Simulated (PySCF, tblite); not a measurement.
# C₄H₇BBrF: geometry, infrared bands and NMR shifts

Aim: predict the infrared bands and NMR shifts of C₄H₇BBrF (`C/C=C(\F)B(C)Br`).

The runs use tblite 0.8.0 and PySCF 2.14.0, with density-fitted response routines of our own; the level of theory stands in each step. All values are computed, except where a source is named. Atoms are numbered from 0 throughout.

### 1 Starting geometry

14 atoms, charge 0, multiplicity 1; geometry from: force field or distance geometry start.

Bonds of the start (Å): C0–C1 1.50, C1–C2 1.31, C2–F3 1.37, C2–B4 1.57, B4–C5 1.61, B4–Br6 2.00, C0–H7 1.11, C0–H8 1.12, C0–H9 1.11, C1–H10 1.09, C5–H11 1.09, C5–H12 1.11, C5–H13 1.11.

### 2 Relaxing the molecule with GFN2-xTB

The job: settings as JSON, then the geometry in Å.

```
{"job": {"kind": "relax", "xc": "GFN2-xTB", "basis": "xTB"}, "charge": 0, "multiplicity": 1}
C      2.477900    -0.195400     0.114500
C      1.081400     0.060100     0.612300
C      0.155600     0.339000    -0.270600
F      0.408500     0.420800    -1.613900
B     -1.313400     0.607000     0.222000
C     -2.365500    -0.534300    -0.191800
Br    -1.893700     2.510900     0.419200
H      2.370000    -0.950500    -0.695200
H      2.792400     0.756700    -0.379100
H      3.159500    -0.521600     0.921000
H      0.853800     0.002000     1.679000
H     -3.165100    -0.150900    -0.820200
H     -1.850600    -1.335100    -0.764000
H     -2.711400    -1.009200     0.744800
```

Launch:

```sh
> OMP_NUM_THREADS=1 python probes_run.py task.json out
```

One launch serves the whole session: the jobs run in the order shown.

The program printed:

```text
step      E/eV     max force
  0    -602.89320    2.442
  1    -603.09560    1.932
  2    -603.30794    1.032
  3    -603.35650    0.487
  4    -603.38914    0.576
  5    -603.40549    0.504
  6    -603.42789    0.343
  7    -603.44261    0.369
  8    -603.45754    0.332
  9    -603.46983    0.338
 10    -603.48103    0.227
 11    -603.48865    0.253
 12    -603.49318    0.192
 13    -603.49643    0.176
 14    -603.50019    0.201
 15    -603.50484    0.173
 16    -603.50917    0.150
 17    -603.51236    0.128
 18    -603.51512    0.144
 19    -603.51823    0.140
 20    -603.52160    0.130
 21    -603.52476    0.155
 22    -603.52802    0.159
 23    -603.53277    0.176
 24    -603.54042    0.252
 25    -603.54981    0.286
 26    -603.55856    0.257
 27    -603.56690    0.191
 28    -603.57437    0.267
 29    -603.58488    0.348
 30    -603.60184    0.376
 31    -603.62199    0.423
 32    -603.62501    0.530
 33    -603.65342    0.443
 34    -603.66501    0.312
 35    -603.68774    0.240
 36    -603.69562    0.213
 37    -603.70318    0.192
 38    -603.70757    0.196
 39    -603.71613    0.250
 40    -603.72839    0.361
 41    -603.74445    0.466
 42    -603.75927    0.493
 43    -603.77376    0.342
 44    -603.78970    0.254
 45    -603.79749    0.281
 46    -603.80732    0.293
 47    -603.81590    0.293
 48    -603.82683    0.276
 49    -603.83857    0.307
 50    -603.84994    0.355
 51    -603.85645    0.338
 52    -603.86612    0.211
 53    -603.87221    0.185
 54    -603.87644    0.121
 55    -603.87883    0.118
 56    -603.88047    0.085
 57    -603.88135    0.067
 58    -603.88225    0.082
 59    -603.88332    0.068
 60    -603.88417    0.064
 61    -603.88480    0.059
 62    -603.88537    0.064
 63    -603.88607    0.094
 64    -603.88697    0.087
 65    -603.88798    0.115
 66    -603.88884    0.109
 67    -603.88952    0.100
 68    -603.88995    0.043
 69    -603.89028    0.040
 70    -603.89055    0.048
 71    -603.89076    0.038
 72    -603.89098    0.037
 73    -603.89129    0.046
 74    -603.89171    0.070
 75    -603.89212    0.068
 76    -603.89239    0.033
 77    -603.89254    0.030
 78    -603.89267    0.032
 79    -603.89283    0.042
 80    -603.89298    0.032
 81    -603.89307    0.022
 82    -603.89313    0.021
 83    -603.89317    0.025
 84    -603.89321    0.018
 85    -603.89323    0.014
 86    -603.89325    0.013
 87    -603.89328    0.024
 88    -603.89334    0.035
 89    -603.89344    0.040
 90    -603.89357    0.034
 91    -603.89369    0.035
 92    -603.89380    0.033
 93    -603.89391    0.035
 94    -603.89406    0.039
 95    -603.89421    0.040
 96    -603.89435    0.035
 97    -603.89450    0.038
 98    -603.89467    0.050
 99    -603.89487    0.046
100    -603.89504    0.032
101    -603.89515    0.025
102    -603.89525    0.029
103    -603.89532    0.039
104    -603.89545    0.031
105    -603.89555    0.022
106    -603.89565    0.027
107    -603.89575    0.033
108    -603.89588    0.026
109    -603.89596    0.019
110    -603.89600    0.011
111    -603.89601    0.008
```

Hardware: 1 thread of Arm Neoverse V2, shared host.

Along the way: (not every step is listed)

| step | energy from step 0 (eV) | largest force (eV/Å) |
| --- | --- | --- |
| 0 | 0.0000 | 2.4419 |
| 1 | -0.2024 | 1.9318 |
| 2 | -0.4147 | 1.0325 |
| 3 | -0.4633 | 0.4869 |
| 4 | -0.4959 | 0.5757 |
| 5 | -0.5123 | 0.5044 |
| 6 | -0.5347 | 0.3425 |
| 7 | -0.5494 | 0.3687 |
| 8 | -0.5643 | 0.3325 |
| 17 | -0.6192 | 0.1279 |
| 26 | -0.6654 | 0.2571 |
| 35 | -0.7945 | 0.2400 |
| 44 | -0.8965 | 0.2542 |
| 53 | -0.9790 | 0.1849 |
| 62 | -0.9922 | 0.0642 |
| 71 | -0.9976 | 0.0379 |
| 80 | -0.9998 | 0.0315 |
| 89 | -1.0002 | 0.0405 |
| 98 | -1.0015 | 0.0501 |
| 106 | -1.0025 | 0.0271 |
| 107 | -1.0026 | 0.0329 |
| 108 | -1.0027 | 0.0259 |
| 109 | -1.0028 | 0.0192 |
| 110 | -1.0028 | 0.0107 |
| 111 | -1.0028 | 0.0078 |

Close pairs (by a distance rule), those that changed most:

| bond | before (Å) | after (Å) | change (Å) |
| --- | --- | --- | --- |
| B4–Br6 | 2.000 | 1.882 | -0.118 |
| B4–C5 | 1.606 | 1.571 | -0.035 |
| C1–C2 | 1.309 | 1.341 | +0.032 |
| C0–H8 | 1.118 | 1.090 | -0.027 |
| C2–B4 | 1.572 | 1.546 | -0.026 |
| C0–H7 | 1.112 | 1.087 | -0.025 |
| C5–H12 | 1.111 | 1.088 | -0.023 |
| C0–C1 | 1.504 | 1.484 | -0.021 |

The end geometry stands in the next job.

### 3 Harmonic vibrations with GFN2-xTB

The job: settings as JSON, then the geometry in Å.

```
{"job": {"kind": "ir", "xc": "GFN2-xTB", "basis": "xTB"}, "charge": 0, "multiplicity": 1}
C      2.617819    -0.002498     0.076851
C      1.236968     0.407749     0.431825
C      0.112093    -0.093383    -0.099891
F      0.260552    -1.066942    -1.055314
B     -1.346125     0.297239     0.233219
C     -2.580275    -0.384081    -0.460443
Br    -1.632605     1.627514     1.533257
H      2.617727    -0.777915    -0.684796
H      3.175358     0.860857    -0.286715
H      3.131587    -0.370547     0.965043
H      1.142256     1.177307     1.185054
H     -3.293592     0.350837    -0.836967
H     -2.305105    -1.039363    -1.283748
H     -3.137335    -0.987247     0.260457
```

The program printed:

```text
mode    cm-1     km/mol
  1      28.8      2.41
  2      55.7      5.14
  3     123.4      0.59
  4     124.1      2.53
  5     146.4      2.20
  6     228.7      0.47
  7     257.2      5.84
  8     314.4      3.47
  9     344.5     26.67
 10     449.8      3.98
 11     516.8      0.03
 12     643.8      8.36
 13     786.2     21.62
 14     817.2     47.01
 15     828.9     36.16
 16     969.7    103.94
 17     998.9    111.47
 18    1014.9      2.10
 19    1039.9     64.37
 20    1145.8      1.18
 21    1211.9    230.55
 22    1271.8     21.09
 23    1394.1     33.82
 24    1395.2     32.41
 25    1456.5      9.25
 26    1463.0     26.29
 27    1470.9      5.12
 28    1477.4      2.10
 29    1632.9    176.27
 30    2974.9     10.32
 31    2995.5     11.45
 32    3001.6     28.84
 33    3011.4     11.10
 34    3043.6      5.13
 35    3053.2      3.19
 36    3081.5     30.27
```

Hardware: 1 thread of Arm Neoverse V2, shared host.

The strongest bands and the atoms that carry them (share of the mass-weighted mode):

| cm⁻¹ | km/mol | atoms |
| --- | --- | --- |
| 817 | 47.0 | H10 42 %, H13 15 %, H11 11 % |
| 829 | 36.2 | H10 36 %, H13 18 %, H11 12 %, B4 11 % |
| 970 | 103.9 | B4 17 %, C2 17 %, H11 13 %, C5 13 % |
| 999 | 111.5 | C0 17 %, H10 16 %, H9 15 %, H8 14 % |
| 1040 | 64.4 | B4 53 %, C5 19 %, H12 15 % |
| 1212 | 230.6 | C2 40 %, B4 39 % |
| 1394 | 33.8 | H8 28 %, H9 28 %, H7 18 %, C0 17 % |
| 1633 | 176.3 | C1 51 %, C2 41 % |

### 4 Nuclear shieldings: PBE0/pcSseg-1

The job, as its differences from that of step 3:

```diff
@@ -1,2 +1,2 @@
-{"job": {"kind": "ir", "xc": "GFN2-xTB", "basis": "xTB"}, "charge": 0, "multiplicity": 1}
+{"job": {"kind": "nmr", "xc": "PBE0", "basis": "pcSseg-1"}, "charge": 0, "multiplicity": 1}
 C      2.617819    -0.002498     0.076851
```

Level: GIAO PBE0/pcSseg-1 NMR shielding, non-relativistic, gas phase.

The program printed:

```text
coarse grid: 55840 points
cycle   1  E = -2854.5353345053  dE = -4.729e-01  |g| = 8.478e-01  |ddm| = 3.394e+00
cycle   2  E = -2854.5173389551  dE =  1.800e-02  |g| = 7.252e-01  |ddm| = 8.213e-01
cycle   3  E = -2854.5891030577  dE = -7.176e-02  |g| = 2.156e-01  |ddm| = 5.777e-01
cycle   4  E = -2854.5963267651  dE = -7.224e-03  |g| = 4.867e-02  |ddm| = 1.475e-01
cycle   5  E = -2854.5967085882  dE = -3.818e-04  |g| = 1.105e-02  |ddm| = 4.195e-02
cycle   6  E = -2854.5967378180  dE = -2.923e-05  |g| = 4.242e-03  |ddm| = 1.429e-02
cycle   7  E = -2854.5967424396  dE = -4.622e-06  |g| = 1.019e-03  |ddm| = 4.296e-03
final grid: 118328 points
cycle   8  E = -2854.5967597264  dE =  4.524e-07  |g| = 1.759e-03  |ddm| = 2.680e-03
cycle   9  E = -2854.5967580247  dE =  1.702e-06  |g| = 3.159e-03  |ddm| = 3.918e-03
cycle  10  E = -2854.5967604755  dE = -2.451e-06  |g| = 2.100e-04  |ddm| = 2.581e-03
cycle  11  E = -2854.5967604876  dE = -1.212e-08  |g| = 2.134e-05  |ddm| = 2.168e-04
cycle  12  E = -2854.5967604877  dE = -5.775e-11  |g| = 7.196e-06  |ddm| = 1.990e-05
converged SCF energy = -2854.5967604877

GIAO shielding tensors (ppm)
atom      isotropic    diamagn.    paramagn.     s11        s22        s33       span
  0 C      171.803     246.740     -74.937    151.807    181.525    182.076     30.269
  1 C       42.099     259.588    -217.489    -69.814     37.524    158.587    228.402
  2 C        8.365     251.645    -243.280    -84.221     40.553     68.763    152.984
  3 F      303.089     476.446    -173.358    181.727    294.617    432.922    251.194
  4 B       32.951     189.498    -156.547    -24.744     23.349    100.247    124.991
  5 C      174.698     252.181     -77.483    150.056    183.862    190.175     40.119
  6 Br    2253.690    3125.706    -872.016   1651.418   2364.875   2744.776   1093.357
  7 H       28.857      29.657      -0.801     23.770     29.708     33.092      9.322
  8 H       29.895      27.502       2.394     25.591     27.493     36.603     11.013
  9 H       29.903      27.531       2.371     25.589     27.501     36.619     11.029
 10 H       24.677      33.347      -8.670     20.515     21.121     32.394     11.878
 11 H       30.628      28.245       2.383     25.916     29.926     36.043     10.127
 12 H       29.817      31.257      -1.439     24.636     29.232     35.584     10.948
 13 H       30.744      28.318       2.426     26.414     29.174     36.645     10.231
```

Wall time 26 s (1 thread of Arm Neoverse V2, shared host); peak memory 0.85 GiB.

The references, computed at this level on geometries of the same kind, shield at (ppm): ¹H TMS 31.72, ¹³C TMS 186.9, ¹⁹F CFCl3 170.9, ¹¹B BF3·OEt2 100.1, ⁷⁹Br HBr 2622. Their shielding less the atom's gives the shift. The references are single molecules in the gas phase, so shifts against H2O, NH3, PH3, H3PO4 or CFCl3 are not on the usual liquid scales and can be off by tens of ppm. Atoms listed in one row are averaged.

| atoms | environment | σ (ppm) | δ (ppm) | δ scaled to CDCl3 |
| --- | --- | --- | --- | --- |
| C2 | fully substituted alkene carbon | 8.4 | 178.6 | 172.4 |
| C1 | alkene CH | 42.1 | 144.8 | 139.4 |
| C0 | allylic methyl carbon | 171.8 | 15.1 | 12.8 |
| C5 | methyl carbon bonded to B | 174.7 | 12.2 | 10.0 |
| H10 | hydrogen on an alkene CH | 24.68 | 7.04 | 6.74 |
| H7, H8, H9 | hydrogen on an allylic methyl carbon | 29.55 | 2.17 | 2.15 |
| H11, H12, H13 | hydrogen on a methyl carbon bonded to B | 30.40 | 1.32 | 1.35 |
| F3 | vinylic fluorine | 303.1 | -132.1 | – |
| B4 | boron bonded to 2 C, Br | 33.0 | 67.1 | – |
| Br6 | bromine bonded to B | 2254 | 368 | – |

The scaled column applies a straight-line fit of computed shieldings to shifts measured in CDCl3, with any fitted terms for Cl, Br or S neighbours, and one for carbons that bear F (root-mean-square error 0.16 ppm for H, 1.9 ppm for C).

The run also stored atomic charges by several schemes (e):

| atoms | Mulliken | IAO | Hirshfeld | ESP fit |
| --- | --- | --- | --- | --- |
| C0 | -0.21 | -0.43 | -0.11 | -0.24 |
| C1 | -0.26 | -0.11 | -0.03 | -0.09 |
| C2 | 0.11 | 0.13 | -0.01 | 0.08 |
| F3 | -0.31 | -0.29 | -0.09 | -0.16 |
| B4 | 0.47 | 0.14 | 0.15 | 0.17 |
| C5 | -0.51 | -0.58 | -0.20 | -0.33 |
| Br6 | -0.25 | -0.02 | -0.04 | -0.13 |

Mayer bond orders: C0–C1 1.07, C1–C2 1.73, C2–F3 0.87, C2–B4 1.03, B4–C5 1.07, B4–Br6 1.06.

### 5 Results

| quantity | value |
| --- | --- |
| strongest single infrared mode (GFN2-xTB) | 1212 cm⁻¹, 231 km/mol |
| zero-point energy (GFN2-xTB) | 64.0 kcal/mol |
| ¹³C shifts against TMS (PBE0/pcSseg-1) | 178.6, 144.8, 15.1, 12.2 ppm |
| ¹H shifts against TMS (PBE0/pcSseg-1, means over atoms taken as alike) | 7.04, 2.17, 1.32 ppm |
| ¹⁹F shifts against CFCl3 (PBE0/pcSseg-1) | -132.1 ppm |
| ¹¹B shifts against BF3·OEt2 (PBE0/pcSseg-1) | 67.1 ppm |
| ⁷⁹Br shifts against HBr (PBE0/pcSseg-1) | 368 ppm |

Relaxing lowered the energy by 1.003 eV in 111 steps; the close pair that moved most is B4–Br6, from 2.000 to 1.882 Å. All 36 modes are real, so the xTB geometry is a minimum. The strongest single mode, at 1212 cm⁻¹, moves mainly C2 and B4. GFN2-xTB is a fitted tight-binding method: band positions and strengths are rough. Its intensities can rank the bands wrongly. The most deshielded hydrogen is H10 (hydrogen on an alkene CH), at 7.04 ppm: attached to an sp2 carbon and in the plane of the double bond. At PBE0/pcSseg-1: The largest span, 1093 ppm, is at Br6, where the paramagnetic term is -872 ppm. Spin-orbit coupling is left out, which matters for shieldings and couplings at and beside the heavy atoms.
